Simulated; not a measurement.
# SiHCl3 (trichlorosilane) at CAM-B3LYP/STO-3G

What is the electronic atomisation energy of SiHCl3 (trichlorosilane) at CAM-B3LYP/STO-3G? 

The calculation is run with an electronic-structure code.

56 further runs of the same task are left out: 10 that didn't finish, 46 set aside as unsound or not needed.

### 1 Starting point

The species is SiHCl3 (5 atoms), meant as a singlet with charge 0. As SMILES, `Cl[SiH](Cl)Cl`. The shape is that of a PBE0-D4/def2-TZVP optimisation.

Bond lengths: Cl1–Si2 2.030 Å, Si2–Cl3 2.030 Å, Si2–Cl4 2.030 Å, Si2–H5 1.469 Å. Angles: Cl1–Si2–Cl3 109.5°, Cl1–Si2–Cl4 109.5°, Cl3–Si2–Cl4 109.5°, Cl1–Si2–H5 109.5°, Cl3–Si2–H5 109.4°, Cl4–Si2–H5 109.4°.

### 2 A single-point energy at CAM-B3LYP/STO-3G

run.yaml

```yaml
crystal:
  periodic: [false, false, false]
  atoms:
    - {symbol: Cl, position_ang: [1.690930, -0.571430, 0.891880]}
    - {symbol: Si, position_ang: [-0.081300, -0.012690, 0.075440]}
    - {symbol: Cl, position_ang: [0.017700, 1.933700, -0.491290]}
    - {symbol: Cl, position_ang: [-0.476020, -1.170520, -1.544190]}
    - {symbol: H, position_ang: [-1.151310, -0.179060, 1.068150]}
basis:
  gaussian: {orbitals: STO-3G}
hamiltonian: {xc: {name: CAM-B3LYP}}
accuracy: high
```

Started as:

```sh
$ dft run run.yaml --threads 1 --pin off --max-ram 3480MiB --events-out events.jsonl --progress --plain --runs-dir runs
```

The program printed:

```text
Warning: RAYON_NUM_THREADS=1 ignored (pool sized by the plan → 1); use --threads N
Functional definition: CAM-B3LYP
  name "CAM-B3LYP"
  parameter alpha = 0.19
  parameter beta = 0.46
  parameter omega = 0.33/bohr
  parameter ac = 0.81
  exchange = (1 - alpha - beta)*b88_x + beta*b88_x_sr(omega) + alpha*exact_x + beta*exact_x_lr(omega)
  correlation = (1 - ac)*vwn5_c + ac*lyp_c
712 factors; integrals over basis functions are off by at most 2.0e-8 eV
243 factors; integrals over basis functions are off by at most 7.3e-10 eV
mean field evaluation 1: about -44959.5344 eV, gradient 3.0e1 eV
mean field evaluation 2: about -44962.3017 eV, gradient 1.9e1 eV
mean field evaluation 4: about -44963.5770 eV, gradient 2.7e-1 eV
mean field evaluation 8: about -44963.5681 eV, gradient 7.2e-4 eV
mean field evaluation 16: about -44963.5681 eV, gradient 1.3e-8 eV
mean field -44963.56808306 eV, -1652.3806496513 hartree, gradient 1.3e-8 eV, S^2 0.000000; 0 other end points of the search recorded, 0 dependent functions left out
reference -44963.56809808 eV, -1652.3806502035 hartree; 33, 33 occupied and 4, 4 virtual orbitals, 712 factors
Total energy: -44963.56809808 eV, -1652.3806502035 hartree
```

Run time: 2.2 s. Hardware: 1 thread of Arm Neoverse V2, shared host; peak memory 0.14 GiB.

### 3 The Cl atom, same level

in.yaml

```yaml
basis:
  gaussian: {orbitals: STO-3G}
crystal:
  periodic: [false, false, false]
  atoms:
    - symbol: Cl
      position_ang: [0.000000, 0.000000, 0.000000]
magnetization: {spin_polarized: true, initial_magnetization: 1}
hamiltonian: {xc: {name: CAM-B3LYP}}
accuracy: high
```

Run the same way, it converges to -455.11187 Eh (log not shown).

### 4 The H atom

molecule.yaml

```yaml
basis:
  gaussian:
    orbitals: STO-3G
crystal:
  periodic: [false, false, false]
  atoms:
    - {symbol: H, position_ang: [0.000000, 0.000000, 0.000000]}
magnetization:
  spin_polarized: true
  initial_magnetization: 1
hamiltonian:
  xc: {name: CAM-B3LYP}
accuracy: high
```

Run the same way, it converges to -0.46260 Eh (log not shown).

### 5 The Si atom, same level

in.yaml

```yaml
crystal:
  periodic: [false, false, false]
  atoms:
    - symbol: Si
      position_ang: [0.000000, 0.000000, 0.000000]
basis:
  gaussian: {orbitals: STO-3G}
magnetization: {spin_polarized: true, initial_magnetization: 2}
hamiltonian: {xc: {name: CAM-B3LYP}}
accuracy: high
```

Run the same way, it converges to -285.92344 Eh (log not shown).

### 6 Summary of results

At CAM-B3LYP/STO-3G:

| quantity | value |
| --- | --- |
| molecule: total energy | -1652.38065 Eh |
| Cl atom: total energy | -455.11187 Eh |
| Cl atom: ⟨S²⟩ | 0.750 |
| H atom: total energy | -0.46260 Eh |
| H atom: ⟨S²⟩ | 0.750 |
| Si atom: total energy | -285.92344 Eh |
| Si atom: ⟨S²⟩ | 2.000 |
| electronic atomisation energy | 17.932 eV |

In words: Taking the molecule apart into free atoms costs 17.93 eV (1730 kJ/mol), before zero-point energy and without spin-orbit coupling. In a minimal basis such a difference can be off by several eV, whatever the method.
